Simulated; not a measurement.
# BiH: what a guessed cell relaxes into, part 3 of 3

The task: take a trial cell of BiH to zero force and stress.

DFT PBE, scalar-relativistic, plane waves, PAW.

## Step 5: Final relaxation

The end of the coarse run is the new start.

File input.yaml:

```yaml
crystal:
  lattice:
    - [3.2752256263, 0.4451986128, 0.0]
    - [-0.4473084862, 3.2749381408, 0.0]
    - [0.0, 0.0, 23.8]
  atoms:
    - { symbol: Bi, position: [0.0, 0.0, 0.2941176471] }
    - { symbol: H, position: [0.5, 0.5, 0.2941176471] }
  periodic: [true, true, false]
basis:
  ecutwfc: 420
kpoints:
  mp_grid: { grid: [16, 16, 1] }
hamiltonian:
  xc: pbe
scf:
  occupations: { method: gaussian, width: 0.1 }
output:
  forces: true
  stress: true
  eigenvalues: true
relax:
  adjacent_minimum: "off"
  f_tol: 0.01
  max_steps: 80
  cell: { stress_2d_tol: 0.02 }
```

Command:

```console
$ dft run input.yaml --threads 1 --pin off --max-ram 2048MiB --backend cpu --events-out ev --progress --plain --runs-dir out
```

The log of the run, shortened:

```text
Warning: RAYON_NUM_THREADS=1 ignored (pool sized by the plan → 1); use --threads N
[...]
Pseudopotentials: kind: paw
Pseudopotential: Bi, paw, valence charge 15, recommended cutoff 420 eV (normal), Bi.paw
Pseudopotential: H, paw, valence charge 1, recommended cutoff 420 eV (normal), H.paw
Functional definition: PBE
[...]
Crystal: 2 atoms, lattice volume = 260.022 Å³
[...]
  F+E_penalty+E_count = -12410.88973213 eV   max|allowed force component| = 1.578e-30 eV/Å   (the final SCF, on the basis selected at the relaxed cell)
  cell:  # Å, volume = 262.8782 Å³
    - [3.293063095519452, 0.4483712364792808, 2.0803576273854763e-87]
    - [-0.44902388529829895, 3.2929741674063786, -6.690100883825915e-84]
    - [6.503127328664671e-84, -4.773082430054411e-83, 23.8]
  atoms:
    - { symbol: Bi, position: [-9.240499425865815e-37, -6.765961624459531e-36, 0.29411764709999993] }
    - { symbol: H, position: [0.5, 0.5, 0.29411764709999993] }
```

Run time: 38 s. Hardware: 1 thread of Intel Xeon 6975P-C (Granite Rapids), shared host; peak memory 0.64 GiB.

Step by step:

| step | energy from step 1 (eV/cell) | largest force component (eV/Å) | area (Å²) |
| --- | --- | --- | --- |
| 1 | 0.0000 | 0.0000 | 10.925 |
| 2 | -0.0011 | 0.0000 | 11.033 |
| 3 | -0.0011 | 0.0000 | 11.045 |
| 4 | -0.0013 | 0.0000 | 11.045 |

Step 1 is the start. The plane-wave basis is chosen anew at step 4, where the geometry repeats and the energy can jump.

|  | before | after |
| --- | --- | --- |
| a (Å) | 3.305 | 3.323 |
| b (Å) | 3.305 | 3.323 |
| γ (°) | 90.0 | 90.0 |
| area (Å²/atom) | 5.46 | 5.52 |
| thickness between outermost nuclei (Å) | 0.00 | 0.00 |
| shortest distance (Å) | 2.336 | 2.350 |
| layer group | p4/mmm (No. 61) | p4/mmm (No. 61) |

## Step 6: A further run, with the input changed

File input.yaml:

```yaml
crystal:
  lattice:
    - [3.2930630955, 0.4483712365, 0.0]
    - [-0.4490238853, 3.2929741674, 0.0]
    - [0.0, 0.0, 23.8]
  atoms:
    - { symbol: Bi, position: [0.0, 0.0, 0.2941176471] }
    - { symbol: H, position: [0.5, 0.5, 0.2941176471] }
  periodic: [true, true, false]
basis:
  ecutwfc: 420
kpoints:
  mp_grid: { grid: [16, 16, 1] }
hamiltonian:
  xc: pbe
scf:
  occupations: { method: gaussian, width: 0.1 }
  max_iter: 5
output:
  forces: true
  eigenvalues: true
  stress: true
```

Command:

```console
$ dft run input.yaml --threads 1 --pin off --max-ram 2048MiB --backend cpu --events-out ev --progress --plain --runs-dir out
```

The log of the run, shortened:

```text
Warning: RAYON_NUM_THREADS=1 ignored (pool sized by the plan → 1); use --threads N
[...]
[... 4 set-up lines as earlier in the session ...]
[...]
Crystal: 2 atoms, lattice volume = 262.878 Å³
[...]
--- 2D stress c σ (N/m, compression-positive) ---
        0.000111       0.002594       0.000000
        0.002594       0.001551       0.000000
        0.000000       0.000000       0.000000
  P = ½ c Tr σ = 0.0008 N/m
--- Band table (eV; the first three rows and the last of 73) ---
  k-point 0: bands = ["-27.7253", "-27.4738", "-27.4484", "-27.3781", "-27.3781", "-17.2681", "-6.7860", "-4.2770", "-1.4552 (-1.4552°)", "-1.4540 (-1.4540°)", "-1.2920", "-0.2506"]
[...]
  ° read free of the cell's end (the report's vacuum.weakly_bound_levels)
```

It took 9.5 s on 1 thread of Intel Xeon 6975P-C (Granite Rapids), shared host; peak memory 0.6 GiB.

## Step 7: Checking the result

The run converged and reported no error. That alone doesn't make the input a sound one.

The suspect setting: scf.max_iter is 5. What could go wrong: too low a cap on iterations. Here it did no harm, as the sound run's energy shows (within 1 meV an atom).

To undo it: delete scf.max_iter (the default then holds).

| run | ending | energy change | gap (eV) | force (eV/Å) | cycles | time |
| --- | --- | --- | --- | --- | --- | --- |
| step 5 | converged | 0 | 0.00 | 0.00 | - | 38 s |
| altered | converged | 0.0 meV/atom | 0.00 | 0.00 | 5 | 9.5 s |

The changed incidental keys doesn't alter the result here (within 0.5 meV/atom).

## Step 8: Results

What follows sums up all 3 parts. Changes of volume or cell count from the first structure of part 1.

```
                                                              quantity                                value
                                symmetry at the end (tolerance 0.05 Å)          layer group p4/mmm (No. 61)
                                                          relaxed cell  a = 3.323 Å, b = 3.323 Å, γ = 90.0°
                                                                  area                         5.52 Å²/atom
                                    thickness between outermost nuclei                               0.00 Å
energy over the elements (uncorrected; H, N, O, F and Cl as molecules)                        +0.77 eV/atom
                                                       gap on the mesh                         none (metal)
```

What this shows: The symmetry goes from layer group cmmm (No. 47) to layer group p4/mmm (No. 61) (read at 0.05 Å; 0.001 Å gives cmmm (No. 47)), and the area per atom shrinks by 39.0 % from the first guess. The formation energy is positive, so the separate elements lie lower. No finished test with a distortion of lower symmetry is shown, so the end may be a saddle point. Spin-orbit coupling is left out for Bi.
